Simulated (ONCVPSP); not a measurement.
# Fr: generating and testing an ONCV potential

Aim: build the potential from the settings below, then test how well it stands in for the atom: other configurations, scattering, ghost states and the plane-wave cutoff that it needs.

Method: ONCVPSP 4.0.1, PBE, scalar-relativistic.

### 1 The atom and the settings

The settings as typed:

| Quantity | Value |
| --- | --- |
| element | francium (Fr, Z = 87) |
| type | optimised norm-conserving Vanderbilt (ONCV) |
| frozen core | [Xe] 4f14 5d10 |
| valence charge | 9 |
| reference configuration | 6s2 6p6 7s1 |
| partial waves | 6s+7s: rc 3.20 bohr, ncon 3, nbas 7, qcut 2.9 1/bohr, 2 projectors; 6p: rc 2.05 bohr, ncon 4, nbas 9, qcut 3.5 1/bohr, 2 projectors, debl 1.2 Ha; d scattering state at 0.2 Ha: rc 3.35 bohr, ncon 3, nbas 7, qcut 3.2 1/bohr, 3 projectors, debl 2.8 Ha |
| local potential | polynomial inside 1.30 bohr (lpopt 1, dvloc0 2 Ha) |
| core correction | Teter function, fcfact 2.75, rcfact 1.45 |

An earlier all-electron run gives the scale for the radii.

All-electron outer shells of the reference configuration (PBE, scalar-relativistic, ld1.x):

| shell | level (eV) | outermost node (bohr) | outermost maximum (bohr) |
| --- | --- | --- | --- |
| 6s | -28.45 | 0.88 | 1.58 |
| 6p | -12.21 | 1.01 | 1.93 |
| 7s | -2.17 | 2.12 | 4.58 |
| 7p | -0.61 | 2.81 | 7.00 |
| 6d | -0.22 | 1.29 | 4.81 |

### 2 The generation run

Contents of Fr.dat:

```
# ATOM AND REFERENCE CONFIGURATION
# atsym  z   nc   nv     iexc    psfile
  Fr 87.00   13    3        4      upf
#
#   n    l    f
    1    0    2.00
    2    0    2.00
    2    1    6.00
    3    0    2.00
    3    1    6.00
    3    2   10.00
    4    0    2.00
    4    1    6.00
    4    2   10.00
    4    3   14.00
    5    0    2.00
    5    1    6.00
    5    2   10.00
    6    0    2.00
    6    1    6.00
    7    0    1.00
#
# PSEUDOPOTENTIAL AND OPTIMIZATION
# lmax
    2
#
#   l,   rc,      ep,       ncon, nbas, qcut
    0    3.20    0.00    3    7    2.90
    1    2.05    0.00    4    9    3.50
    2    3.35    0.20    3    7    3.20
#
# LOCAL POTENTIAL
# lloc, lpopt,  rc(5),   dvloc0
    4    1    1.30    2.00
#
# VANDERBILT-KLEINMAN-BYLANDER PROJECTORs
# l, nproj, debl
    0    2    1.50
    1    2    1.20
    2    3    2.80
#
# MODEL CORE CHARGE
# icmod, fcfact, rcfact
    3    2.75    1.45
#
# LOG DERIVATIVE ANALYSIS
# epsh1, epsh2, depsh
   -3.00    5.00    0.02
#
# OUTPUT GRID
# rlmax, drl
    6.00    0.01
#
# TEST CONFIGURATIONS
# ncnf
    4
# nvcnf
#   n    l    f
    3
    6    0    2.00
    6    1    6.00
    7    0    0.00
#
    3
    6    0    2.00
    6    1    6.00
    7    0    0.50
#
    4
    6    0    2.00
    6    1    6.00
    7    0    0.00
    7    1    1.00
#
    3
    6    0    1.00
    6    1    6.00
    7    0    1.00
#
```

The run is started by

```
oncvpsp.x < Fr.dat > Fr.out
```

Output in Fr.out (without the consistency checks and plot data):

```text
ONCVPSP  (Optimized Norm-Conservinng Vanderbilt PSeudopotential)
scalar-relativistic version 4.0.1

#   n    l    f        energy (Ha)
    1    0    2.00    -3.7271287E+03
    2    0    2.00    -6.8182246E+02
    2    1    6.00    -5.7606115E+02
    3    0    2.00    -1.6818515E+02
    3    1    6.00    -1.3839293E+02
    3    2   10.00    -1.1038571E+02
    4    0    2.00    -4.0691539E+01
    4    1    6.00    -3.0945180E+01
    4    2   10.00    -2.0409460E+01
    4    3   14.00    -8.9731875E+00
    5    0    2.00    -8.1504675E+00
    5    1    6.00    -5.2751474E+00
    5    2   10.00    -2.1175010E+00
    6    0    2.00    -1.0457281E+00
    6    1    6.00    -4.4863360E-01
    7    0    1.00    -7.9727382E-02

Reference configufation results
  iterations    25
  all-electron total energy (Ha)   -2.42585996D+04

Begin loop to  construct optimized pseudo wave functions
and semi-local pseudopoentials for all angular momenta

Calculating optimized projector #   1

 for l=   0

    Fraction of norm inside rc  0.980712
    Optimizing pswf for qcut=   2.90 a_B^-1,  ecut=   4.20 Ha
    Residual kinetic energy error=  7.67D-06 Ha

    Energy error per electron        Cutoff
         Ha          eV             Ha
         0.01000     0.27211        1.54
         0.00100     0.02721        2.17
         0.00010     0.00272        2.67
         0.00001     0.00027        3.86

Calculating optimized projector #   2

 for l=   0

    Fraction of norm inside rc  0.088645
    Optimizing pswf for qcut=   2.90 a_B^-1,  ecut=   4.20 Ha
    Residual kinetic energy error=  4.23D-05 Ha

    Energy error per electron        Cutoff
         Ha          eV             Ha
         0.01000     0.27211        1.15
         0.00100     0.02721        1.74
         0.00010     0.00272        3.37
         0.00001     0.00027       11.48

   Wellstate for l =  1  n =  7
     eigenvalue =   0.7514
     asymptotic potential =   1.2514
     half-point radius =  3.7629

Calculating optimized projector #   1

 for l=   1

    Fraction of norm inside rc  0.440968
    Optimizing pswf for qcut=   3.50 a_B^-1,  ecut=   6.11 Ha
    Residual kinetic energy error=  4.87D-03 Ha

    Energy error per electron        Cutoff
         Ha          eV             Ha
         0.01000     0.27211        4.70
         0.00100     0.02721       21.91
         0.00010     0.00272       60.68
         0.00001     0.00027       69.87

Calculating optimized projector #   2

 for l=   1

    Fraction of norm inside rc  0.192020
    Optimizing pswf for qcut=   3.50 a_B^-1,  ecut=   6.11 Ha
    Residual kinetic energy error=  8.24D-03 Ha

    Energy error per electron        Cutoff
         Ha          eV             Ha
         0.01000     0.27211        5.76
         0.00100     0.02721       14.68
         0.00010     0.00272       68.13
         0.00001     0.00027       85.93

WARNING wellstate: moderately localized bound state found for n= 6 l=  2
WARNING scattering state with energy  0.05000000
WARNING will be used for the first projector

   Wellstate for l =  2  n =  6
     eigenvalue =   0.0500
     asymptotic potential =   0.5500
     half-point radius =  6.6914

   Wellstate for l =  2  n =  9
     eigenvalue =   2.8500
     asymptotic potential =   3.3500
     half-point radius =  5.2774

   Wellstate for l =  2  n = 11
     eigenvalue =   5.6500
     asymptotic potential =   6.1500
     half-point radius =  5.3852

Calculating optimized projector #   1

 for l=   2

    Fraction of norm inside rc  0.447668
    Optimizing pswf for qcut=   3.20 a_B^-1,  ecut=   5.12 Ha
    Residual kinetic energy error=  4.64D-07 Ha

    Energy error per electron        Cutoff
         Ha          eV             Ha
         0.01000     0.27211        1.93
         0.00100     0.02721        2.84
         0.00010     0.00272        3.58
         0.00001     0.00027        4.26

Calculating optimized projector #   2

 for l=   2

    Fraction of norm inside rc  0.238452
    Optimizing pswf for qcut=   3.20 a_B^-1,  ecut=   5.12 Ha
    Residual kinetic energy error=  3.81D-03 Ha

    Energy error per electron        Cutoff
         Ha          eV             Ha
         0.01000     0.27211        5.03
         0.00100     0.02721        8.47
         0.00010     0.00272       20.86
         0.00001     0.00027       36.63

Calculating optimized projector #   3

 for l=   2

    Fraction of norm inside rc  0.170177
    Optimizing pswf for qcut=   3.20 a_B^-1,  ecut=   5.12 Ha
    Residual kinetic energy error=  1.08D+00 Ha

    Energy error per electron        Cutoff
         Ha          eV             Ha
         0.01000     0.27211        8.82
         0.00100     0.02721       12.39
         0.00010     0.00272       14.95
         0.00001     0.00027       20.06

Construct Vanderbilt / Kleinmman-Bylander projectors

B matrix Hermiticity error, ll=   0
   1   2    5.2461E-05

  Orthonormal projector coefficients  6.5881E+00  6.7727E-01

B matrix Hermiticity error, ll=   1
   1   2    1.2470E-04

  Orthonormal projector coefficients  6.8322E+00  1.4368E+00

B matrix Hermiticity error, ll=   2
   1   2    7.7881E-05
   1   3    1.9889E-04
   2   3   -1.6544E-04

  Orthonormal projector coefficients  5.5375E+00  1.3060E+00  2.0224E-01

Model core correction analysis
  based on d2Exc/dn_idn_j

d2excae - all-electron derivatives

   -2.253826D-02   -1.739006D-02   -1.275513D-03
   -1.738994D-02   -1.953333D-02   -3.467677D-03
   -1.274620D-03   -3.463454D-03   -2.875769D-02

d2excps - pseudofunction derivatives with no core correction

   -4.182348D-02   -2.034140D-02   -2.749230D-03
   -2.034285D-02   -2.170298D-02   -3.672193D-03
   -2.749439D-03   -3.667954D-03   -2.890201D-02

rms 2nd derivative error    6.654226E-03

rmatch, rhocmatch    1.5461    1.6160

Teter function model core charge with specified parameters

d2excps - pseudofunction derivatives with core correction

   -2.564394D-02   -1.537515D-02   -1.747858D-03
   -1.537502D-02   -1.900004D-02   -3.449566D-03
   -1.747029D-03   -3.445335D-03   -2.878147D-02

rms 2nd derivative error    1.433599E-03

Pseudoatom total energy  -19.676542

Diagnostic tests using Vanderbilt-Kleinman-Bylander pseudopotentials
  1 or more projectors used as specified by nproj input data

   l    rcore       rmatch      e in        delta e   norm test  slope test

   0   3.2076288   3.3050194  -1.0457281   0.0000070   1.0008274   1.0008246
   0   3.2076288   3.3050194  -0.0797274   0.0000042   1.0000612   0.9999560

   1   2.0603146   2.1228702  -0.4486336  -0.0000020   1.0000547   1.0000749
   1   2.0603146   2.1228702   0.7513664   0.0000003   1.0002665   1.0002665

   2   3.3648674   3.4670320   0.0500000   0.0000041   1.0000269   1.0000269
   2   3.3648674   3.4670320   2.8500000   0.0000485   1.0002259   1.0002259
   2   3.3648674   3.4670320   5.6500000   0.0001191   1.0001268   1.0001268

 Testing for bound ghosts
   n   l    E NL Schr. Eq   E Basis Diag.   E Cutoff

       0                       -1.086175     18.60  WARNING - GHOST(-)
   1   0       -1.045721       -1.045674     18.60
   2   0       -0.079723       -0.069647     18.60

   2   1       -0.448636       -0.447393     92.80

   3   2       -0.008097        0.007112     30.33

 Testing for highly-localized positive-energy ghosts
       l    <radius>/rc     E Basis Diag.   E Cutoff

       1        0.517934        2.589146     92.80  WARNING - GHOST(+)

       2        0.462511        6.517663     30.33  WARNING - GHOST(+)

Test configuration 0

   n   l     f        eae           eps        diff
   1   0  2.0000-3727.12866020
   2   0  2.0000 -681.82246251
   2   1  6.0000 -576.06114820
   3   0  2.0000 -168.18515106
   3   1  6.0000 -138.39292918
   3   2 10.0000 -110.38571366
   4   0  2.0000  -40.69153879
   4   1  6.0000  -30.94518012
   4   2 10.0000  -20.40946043
   4   3 14.0000   -8.97318746
   5   0  2.0000   -8.15046751
   5   1  6.0000   -5.27514736
   5   2 10.0000   -2.11750101
   6   0  2.0000   -1.04572810   -1.04572108    7.01D-06
   6   1  6.0000   -0.44863360   -0.44863561   -2.01D-06
   7   0  1.0000   -0.07972738   -0.07972321    4.17D-06

    Total energies and differences
      AE_ref= -2.42585996D+04  AE_tst= -2.42585996D+04  dif=  0.00D+00
      PS_ref= -1.96765416D+01  PS_tst= -1.96765416D+01  dif=  5.33D-14
      PSP excitation error= -5.33D-14

Test configuration 1

   n   l     f        eae           eps        diff
   1   0  2.0000-3727.32409134
   2   0  2.0000 -682.01783622
   2   1  6.0000 -576.25650501
   3   0  2.0000 -168.38054762
   3   1  6.0000 -138.58832229
   3   2 10.0000 -110.58110836
   4   0  2.0000  -40.88690573
   4   1  6.0000  -31.14053488
   4   2 10.0000  -20.60480503
   4   3 14.0000   -9.16852902
   5   0  2.0000   -8.34564629
   5   1  6.0000   -5.47022407
   5   2 10.0000   -2.31235274
   6   0  2.0000   -1.23991364   -1.24677220   -6.86D-03
   6   1  6.0000   -0.63997185   -0.63863943    1.33D-03

    Total energies and differences
      AE_ref= -2.42585996D+04  AE_tst= -2.42584513D+04  dif=  1.48D-01
      PS_ref= -1.96765416D+01  PS_tst= -1.95266368D+01  dif=  1.50D-01
      PSP excitation error= -1.62D-03

Test configuration 2

   n   l     f        eae           eps        diff
   1   0  2.0000-3727.22023978
   2   0  2.0000 -681.91402233
   2   1  6.0000 -576.15270152
   3   0  2.0000 -168.27672063
   3   1  6.0000 -138.48449747
   3   2 10.0000 -110.47728251
   4   0  2.0000  -40.78309841
   4   1  6.0000  -31.03673531
   4   2 10.0000  -20.50101194
   4   3 14.0000   -9.06473795
   5   0  2.0000   -8.24195977
   5   1  6.0000   -5.36660207
   5   2 10.0000   -2.20887286
   6   0  2.0000   -1.13689705   -1.14296939   -6.07D-03
   6   1  6.0000   -0.53878084   -0.53727509    1.51D-03
   7   0  0.5000   -0.14720391   -0.14785446   -6.51D-04

    Total energies and differences
      AE_ref= -2.42585996D+04  AE_tst= -2.42585432D+04  dif=  5.64D-02
      PS_ref= -1.96765416D+01  PS_tst= -1.96189839D+01  dif=  5.76D-02
      PSP excitation error= -1.19D-03

Test configuration 3

   n   l     f        eae           eps        diff
   1   0  2.0000-3727.18342859
   2   0  2.0000 -681.87724762
   2   1  6.0000 -576.11591103
   3   0  2.0000 -168.24000207
   3   1  6.0000 -138.44777689
   3   2 10.0000 -110.44056201
   4   0  2.0000  -40.74639883
   4   1  6.0000  -31.00003314
   4   2 10.0000  -20.46430839
   4   3 14.0000   -9.02803675
   5   0  2.0000   -8.20525668
   5   1  6.0000   -5.32986885
   5   2 10.0000   -2.17209042
   6   0  2.0000   -1.10025490   -1.10694992   -6.70D-03
   6   1  6.0000   -0.50129179   -0.49991669    1.38D-03
   7   1  1.0000   -0.04676825   -0.04676763    6.19D-07

    Total energies and differences
      AE_ref= -2.42585996D+04  AE_tst= -2.42585406D+04  dif=  5.90D-02
      PS_ref= -1.96765416D+01  PS_tst= -1.96159097D+01  dif=  6.06D-02
      PSP excitation error= -1.59D-03

Test configuration 4

   n   l     f        eae           eps        diff
   1   0  2.0000-3727.55552944
   2   0  2.0000 -682.24652312
   2   1  6.0000 -576.48512674
   3   0  2.0000 -168.60891491
   3   1  6.0000 -138.81665944
   3   2 10.0000 -110.80939628
   4   0  2.0000  -41.11451776
   4   1  6.0000  -31.36793746
   4   2 10.0000  -20.83198665
   4   3 14.0000   -9.39558930
   5   0  2.0000   -8.56912105
   5   1  6.0000   -5.69197585
   5   2 10.0000   -2.52765260
   6   0  1.0000   -1.41137547   -1.44431721   -3.29D-02
   6   1  6.0000   -0.78066971   -0.78502117   -4.35D-03
   7   0  1.0000   -0.27794790   -0.28013508   -2.19D-03

    Total energies and differences
      AE_ref= -2.42585996D+04  AE_tst= -2.42573756D+04  dif=  1.22D+00
      PS_ref= -1.96765416D+01  PS_tst= -1.84325181D+01  dif=  1.24D+00
      PSP excitation error= -2.00D-02
```

It took 4.7 s on 1 thread of Intel Xeon 6975P-C, shared host.

The projector energies used in the d channel were 0.050, 2.850, 5.650 Ha; the program set a typed value aside.

Partial waves on a coarse radial grid (AE all-electron, PS pseudo):

```
r (bohr)    6p AE   6p PS
   0.168  -0.0587  0.0083
   0.335   0.2174  0.0373
   0.503  -0.1931  0.0879
   0.670  -0.3887  0.1522
   0.838  -0.2673  0.2325
   1.005  -0.0048  0.3300
   1.172   0.2660  0.4324
   1.340   0.4859  0.5305
   1.508   0.6383  0.6283
   1.675   0.7281  0.7158
   1.842   0.7681  0.7656
   2.010   0.7708  0.7707
   2.178   0.7472  0.7471
   2.345   0.7068  0.7068
   2.512   0.6565  0.6564
   2.680   0.6009  0.6009
   2.848   0.5440  0.5440
   3.015   0.4887  0.4886
   3.182   0.4360  0.4359
   3.350   0.3866  0.3866
   3.518   0.3413  0.3412
   3.685   0.3004  0.3004
   3.852   0.2637  0.2637
   4.020   0.2307  0.2307
   4.188   0.2014  0.2014
   4.355   0.1757  0.1756
```

Densities times 4π (e/bohr³); a dash where the program caps the true core:

```
r (bohr)  pseudo valence  true core  model core
   0.168           1.515          –       4.366
   0.503           1.575          –       3.787
   0.838           1.614          –        2.84
   1.172           1.649          –       1.827
   1.508           1.567       1.95      0.9893
   1.842           1.331     0.3796      0.4429
   2.178          0.8545    0.07447      0.1556
   2.512          0.4809    0.01502     0.04004
   2.848           0.255   0.003052    0.006119
   3.182           0.135  0.0006357   0.0002579
   3.518         0.07362  0.0001329   4.843e-05
   3.852         0.04285  2.844e-05   8.216e-05
   4.188          0.0268  6.093e-06   1.682e-05
```

### 3 Transferability, from the output's test configurations

The tests as a table, with energies relative to 6s2 6p6 7s1.

| valence configuration | charge | ΔE all-electron (eV) | error AE − PS (meV) |
| --- | --- | --- | --- |
| 6s2 6p6 7s0 | +1 | 4.035 | -44 |
| 6s2 6p6 7s0.5 | +0.5 | 1.534 | -32 |
| 6s2 6p6 7s0 7p1 | 0 | 1.607 | -43 |
| 6s1 6p6 7s1 | +1 | 33.307 | -544 |

### 4 Scattering by logarithmic derivatives

Taken from the files of the generation run. The phase is arctan(r·R′/R) of the radial function R, unwrapped, with energies in Ha. A pole is an energy at which the radial function vanishes at the test radius. The pseudo phase is shifted by a multiple of π to meet the all-electron one at the reference energy. Levels narrower than the energy grid can be missing from the poles. Where the grid stepped over a known ghost or core level, its pole and its step of π were put in at the level's energy. The last column is the largest difference on the grid between −0.5 and +0.5 Ha.

```tsv
channel	radius (bohr)	reference (Ha)	poles AE	poles PS	window around the reference with phases within 0.05 rad (Ha)	largest difference near zero (rad)
s	3.25	-0.08	-0.99, 1.46	-1.09, -0.99, 1.40, 3.85	-1.1 to 2.0	0.001
p	2.09	-0.45	1.40	1.39, 2.62	below 2.4	0.000
d	3.41	0.05	-2.10, 0.59, 3.01	0.59, 3.01	-2.1 to 1.4	0.002
```

Phases (rad) along the scan:

```
E (Ha)     d AE     d PS    s AE    s PS
 -2.98    1.432   -1.710   1.413   4.554
 -2.54    1.418   -1.723   1.393   4.534
 -2.10   -1.730   -1.742   1.363   4.505
 -1.66   -1.768   -1.769   1.307   4.448
 -1.22   -1.812   -1.813   0.988   4.122
 -0.78   -1.902   -1.903  -1.780  -1.779
 -0.34   -2.221   -2.223  -2.050  -2.050
  0.10   -4.185   -4.185  -3.252  -3.252
  0.54   -4.687   -4.689  -4.394  -4.396
  0.98   -4.889   -4.895  -4.610  -4.614
  1.42   -5.607   -5.670  -4.705  -4.716
  1.86   -7.519   -7.527  -4.781  -4.814
  2.30   -7.738   -7.739  -4.884  -5.093
  2.74   -7.819   -7.819  -5.225  -7.450
  3.18   -7.875   -7.875  -7.259  -7.746
  3.62   -7.935   -7.936  -7.662  -7.826
  4.06   -8.052   -8.059  -7.760  -7.878
  4.50   -8.901   -9.032  -7.809  -7.933
  4.94  -10.720  -10.729  -7.843  -8.036
```

### 5 Plane-wave cutoff and ghosts

Read off the output, the cutoffs (Ha) at which the residual kinetic energy of the hardest occupied pseudo-wave falls to 1 and 0.1 mHa per electron: 22 Ha and 61 Ha.

The program's own ghost test: GHOST(-) flagged for s at -29.6 eV; GHOST(+) flagged for p at 70.5 eV, d at 177.4 eV.

Cutoff (Ha) at which the first wave of each channel reaches a given error (Ha per electron):

```
  error    s     p    d
1.0e-02  1.5   4.7  1.9
3.2e-03  1.9   7.3  2.4
1.0e-03  2.2  21.9  2.8
3.2e-04  2.4  52.0  3.3
1.0e-04  2.7  60.7  3.6
3.2e-05  2.9  64.8  3.9
1.0e-05  3.9  69.9  4.3
```

### 6 Results

| quantity | value |
| --- | --- |
| cutoffs for 1 and 0.1 mHa per electron, occupied waves | 22 Ha and 61 Ha |
| bound ghosts | s at -29.56 eV |
| GHOST(+) flags | p at 70 eV, d at 177 eV |
| largest test error (AE − PS) | -544 meV, for 6s1 6p6 7s1 |
| largest phase difference near zero energy, channels read | 0.002 rad |
| rms error of d²Exc/dn², without and with the model core | 6.65 and 1.43 mHa |
| projector energies reset by the program | d: 0.050, 2.850, 5.650 Ha |

A bound ghost (s) makes it unfit for use: electrons can fall into a state that the atom doesn't have. The worst unpolarised test, 6s1 6p6 7s1, is off by 544 meV on 33.3 eV; by total energies transferability rates as poor. By its cutoff, 22 Ha for the looser tolerance, it is of middling hardness. The tighter tolerance needs 61 Ha, and converged work needs a cutoff nearer that. At the looser tolerance the 6p wave is the slowest; 6s needs 2 Ha. Near zero energy the phases of the channels with partial waves agree within 0.002 rad. The program also flags highly localised states, GHOST(+) (p, d). All of this concerns the isolated atom, not yet a solid.
